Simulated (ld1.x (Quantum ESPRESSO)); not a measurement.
**Pseudopotential generation for terbium: TM, PBEsol**

Do these settings give a usable potential? It is generated, then checked for transferability, scattering, ghosts and hardness.

Program: ld1.x (Quantum ESPRESSO) 7.5. Reference atom: PBEsol, scalar-relativistic, spherical and spin-unpolarised. All values are calculated.

**1. Starting point**

The settings as typed:

```json
{
 "element": "terbium (Tb, Z = 65)",
 "type": "norm-conserving Troullier–Martins (Kleinman–Bylander form)",
 "frozen core": "[Xe]",
 "valence charge": "11",
 "reference configuration": "4f9 5d0 6s2 6p0",
 "partial waves": "6s (bound): rc 2.60 bohr; 5d (bound, empty): rc 3.15 bohr; 4f (bound): rc 0.75 bohr; 6p (bound, empty): rc 3.85 bohr",
 "local potential": "the p channel",
 "core correction": "not asked for"
}
```

The outer shells as boxes (Hund's rule for the drawing; the calculation is spin-unpolarised):

```
[Xe] core
4f [↑↓][↑↓][↑ ][↑ ][↑ ][↑ ][↑ ]
5d [  ][  ][  ][  ][  ]
6s [↑↓]
6p [  ][  ][  ]
```

**2. The generation run**

Tb.in reads:

```
 &input
   title='Tb', zed=65., rel=1, dft='PBESOL', iswitch=3,
   config='[Xe] 4f9 5d0 6s2 6p0',
   nld=4, rlderiv=4.20, eminld=-2.0, emaxld=5.0, deld=0.02
 /
 &inputp
   pseudotype=2, tm=.true., lloc=1,
   nlcc=.false.,
   file_pseudopw='Tb.UPF', file_wfcaegen='ae.wfc', file_wfcncgen='nc.wfc', file_beta='beta', file_chi='chi'
 /
4
6S  1  0   2.00   0.00  2.60  2.60  0.0
5D  3  2   0.00   0.00  3.15  3.15  0.0
4F  4  3   9.00   0.00  0.75  0.75  0.0
6P  2  1   0.00   0.00  3.85  3.85  0.0
 &test
   configts(1)='4f9 5d0 6s2 6p0'
 /
```

Command:

```console
$ ld1.x < Tb.in > Tb.out
```

Output in Tb.out (without the banner and most projector matrices):

```text
     Program LD1 v.7.5
     --------------------------- All-electron run ----------------------------

     Tb
     scalar relativistic calculation

     atomic number is 65.00
     dft =PBESOL   lsd =0 sic =0 latt =0  beta=0.20 tr2=1.0E-14
     Exchange-correlation= PBESOL
                           (   1   4  10   8   0   0   0)
     mesh =1263 r(mesh) =  99.54529 a.u. xmin = -7.00 dx = 0.01250
     1 Ry =  13.60569312 eV, c = 137.03599908

     n l     nl                  e(Ry)          e(Ha)          e(eV)
     1 0     1S 1( 2.00)     -3810.2350     -1905.1175    -51840.8878
     2 0     2S 1( 2.00)      -631.6364      -315.8182     -8593.8515
     2 1     2P 1( 6.00)      -561.3078      -280.6539     -7636.9822
     3 0     3S 1( 2.00)      -140.0765       -70.0382     -1905.8378
     3 1     3P 1( 6.00)      -118.3920       -59.1960     -1610.8054
     4 0     4S 1( 2.00)       -27.7230       -13.8615      -377.1910
     4 1     4P 1( 6.00)       -20.5838       -10.2919      -280.0573
     3 2     3D 1(10.00)       -90.1344       -45.0672     -1226.3415
     5 0     5S 1( 2.00)        -3.4927        -1.7464       -47.5212
     5 1     5P 1( 6.00)        -1.8267        -0.9134       -24.8539
     4 2     4D 1(10.00)       -10.7896        -5.3948      -146.8005
     4 3     4F 1( 9.00)        -0.2258        -0.1129        -3.0716
     5 2     5D 1( 0.00)        -0.0969        -0.0484        -1.3183
     6 0     6S 1( 2.00)        -0.2736        -0.1368        -3.7225
     6 1     6P 1( 0.00)        -0.0848        -0.0424        -1.1538

     final scf error:  7.7E-15 reached in  30 iterations

     Etot =  -23410.029872 Ry,  -11705.014936 Ha, -318509.682433 eV

     Ekin =   25196.564765 Ry,   12598.282382 Ha,  342816.727942 eV
     Encl =  -57221.323930 Ry,  -28610.661965 Ha, -778535.773482 eV
     Eh   =    9118.586760 Ry,    4559.293380 Ha,  124064.693169 eV
     Exc  =    -503.857466 Ry,    -251.928733 Ha,   -6855.330061 eV

     normalization and overlap integrals

     s(1S/1S) =  1.000000  <r> =   0.0215  <r2> =    0.0006  r(max) =   0.0136
     s(2S/2S) =  1.000000  <r> =   0.0915  <r2> =    0.0099  r(max) =   0.0772
     s(2P/2P) =  1.000000  <r> =   0.0809  <r2> =    0.0080  r(max) =   0.0632
     s(3S/3S) =  1.000000  <r> =   0.2395  <r2> =    0.0655  r(max) =   0.2205
     s(3P/3P) =  1.000000  <r> =   0.2382  <r2> =    0.0657  r(max) =   0.2150
     s(4S/4S) =  1.000000  <r> =   0.5416  <r2> =    0.3311  r(max) =   0.5031
     s(4P/4P) =  1.000000  <r> =   0.5738  <r2> =    0.3746  r(max) =   0.5289
     s(3D/3D) =  1.000000  <r> =   0.2166  <r2> =    0.0551  r(max) =   0.1761
     s(5S/5S) =  1.000000  <r> =   1.3263  <r2> =    1.9821  r(max) =   1.1772
     s(5P/5P) =  1.000000  <r> =   1.5733  <r2> =    2.8235  r(max) =   1.3507
     s(4D/4D) =  1.000000  <r> =   0.6239  <r2> =    0.4521  r(max) =   0.5491
     s(4F/4F) =  1.000000  <r> =   0.9100  <r2> =    1.1640  r(max) =   0.5561
     s(5D/5D) =  1.000000  <r> =   3.4268  <r2> =   15.0841  r(max) =   2.1183
     s(6S/6S) =  1.000000  <r> =   4.1444  <r2> =   19.5540  r(max) =   3.4925
     s(6P/6P) =  1.000000  <r> =   5.9048  <r2> =   40.3329  r(max) =   4.8337

     ------------------------ End of All-electron run ------------------------

     --------------------- Generating NC pseudopotential ---------------------

      Generating local pot.: lloc=1, matching radius rcloc =   3.8500

      Wfc   6S  rcut= 2.587  Using Troullier-Martins method

      Wfc   5D  rcut= 3.160  Using Troullier-Martins method

      Wfc   4F  rcut= 0.741  Using Troullier-Martins method

     ------------------- End of pseudopotential generation -------------------

     [... the all-electron block is printed once more ...]


     Computing logarithmic derivative in   4.18657
     Message from routine run_pseudo:
     Warning: convergence not achieved
     Computing logarithmic derivative in   4.18657
     Computing the partial wave expansion
     R is outside the sphere for l=    0 j= 0.00
       no projector for channel:   1
     R is outside the sphere for l=    2 j= 0.00
     R is outside the sphere for l=    3 j= 0.00

     ---------------------- Testing the pseudopotential ----------------------

     Tb
     scalar relativistic calculation

     atomic number is 65.00   valence charge is 11.00
     dft =PBESOL   lsd =0 sic =0 latt =0  beta=0.20 tr2=1.0E-14
     mesh =1263 r(mesh) =  99.54529 xmin = -7.00 dx = 0.01250

     n l     nl             e AE (Ry)        e PS (Ry)    De AE-PS (Ry)
     4 3     4F   1( 9.00)       -0.22576       -0.22499       -0.00076
     3 2     5D   1( 0.00)       -0.09690       -0.09687       -0.00003
     1 0     6S   1( 2.00)       -0.27360       -0.27358       -0.00002
     2 1     6P   1( 0.00)       -0.08480       -0.08480       -0.00000

     eps = 1.6E-11  iter =201

     Etot =  -23410.029872 Ry,  -11705.014936 Ha, -318509.682433 eV
     Etotps =   -93.414559 Ry,     -46.707280 Ha,   -1270.969827 eV

     Ekin =     333.642908 Ry,     166.821454 Ha,    4539.443019 eV
     Encl =    -173.181578 Ry,     -86.590789 Ha,   -2356.255408 eV
     Ehrt =      95.606316 Ry,      47.803158 Ha,    1300.790197 eV
     Ecxc =     -15.584675 Ry,      -7.792337 Ha,    -212.040301 eV
     Epseu=    -333.897531 Ry,    -166.948765 Ha,   -4542.907335 eV

     ---------------------- End of pseudopotential test ----------------------
```

Run time: 3.2 s. Hardware: 1 thread of Neoverse-V2, shared host. This counts the later configuration tests of the new file too.

Partial waves on a coarse radial grid (AE all-electron, PS pseudo):

| r (bohr) | 4f AE | 4f PS | 5d AE | 5d PS |
| --- | --- | --- | --- | --- |
| 0.192 | 0.3687 | 0.2110 | 0.0974 | 0.0027 |
| 0.385 | 0.9349 | 0.9748 | -0.1804 | 0.0207 |
| 0.578 | 1.0635 | 1.0749 | -0.1767 | 0.0644 |
| 0.770 | 0.9663 | 0.9663 | -0.0098 | 0.1350 |
| 0.962 | 0.8165 | 0.8165 | 0.1700 | 0.2256 |
| 1.155 | 0.6735 | 0.6735 | 0.3143 | 0.3229 |
| 1.348 | 0.5523 | 0.5523 | 0.4159 | 0.4115 |
| 1.540 | 0.4539 | 0.4539 | 0.4812 | 0.4799 |
| 1.732 | 0.3746 | 0.3746 | 0.5195 | 0.5241 |
| 1.925 | 0.3105 | 0.3105 | 0.5384 | 0.5459 |
| 2.118 | 0.2589 | 0.2589 | 0.5438 | 0.5505 |
| 2.310 | 0.2174 | 0.2174 | 0.5402 | 0.5444 |
| 2.502 | 0.1838 | 0.1838 | 0.5308 | 0.5326 |
| 2.695 | 0.1563 | 0.1563 | 0.5180 | 0.5184 |
| 2.888 | 0.1338 | 0.1338 | 0.5031 | 0.5032 |
| 3.080 | 0.1153 | 0.1153 | 0.4873 | 0.4873 |
| 3.272 | 0.1000 | 0.1000 | 0.4709 | 0.4709 |
| 3.465 | 0.0870 | 0.0870 | 0.4541 | 0.4541 |
| 3.658 | 0.0761 | 0.0761 | 0.4370 | 0.4370 |
| 3.850 | 0.0668 | 0.0668 | 0.4199 | 0.4199 |
| 4.043 | 0.0589 | 0.0589 | 0.4026 | 0.4026 |
| 4.235 | 0.0520 | 0.0520 | 0.3855 | 0.3855 |
| 4.428 | 0.0460 | 0.0460 | 0.3683 | 0.3683 |
| 4.620 | 0.0408 | 0.0408 | 0.3513 | 0.3513 |
| 4.812 | 0.0362 | 0.0362 | 0.3346 | 0.3346 |
| 5.005 | 0.0322 | 0.0322 | 0.3180 | 0.3180 |

(Part 1 of 2 ends here.)
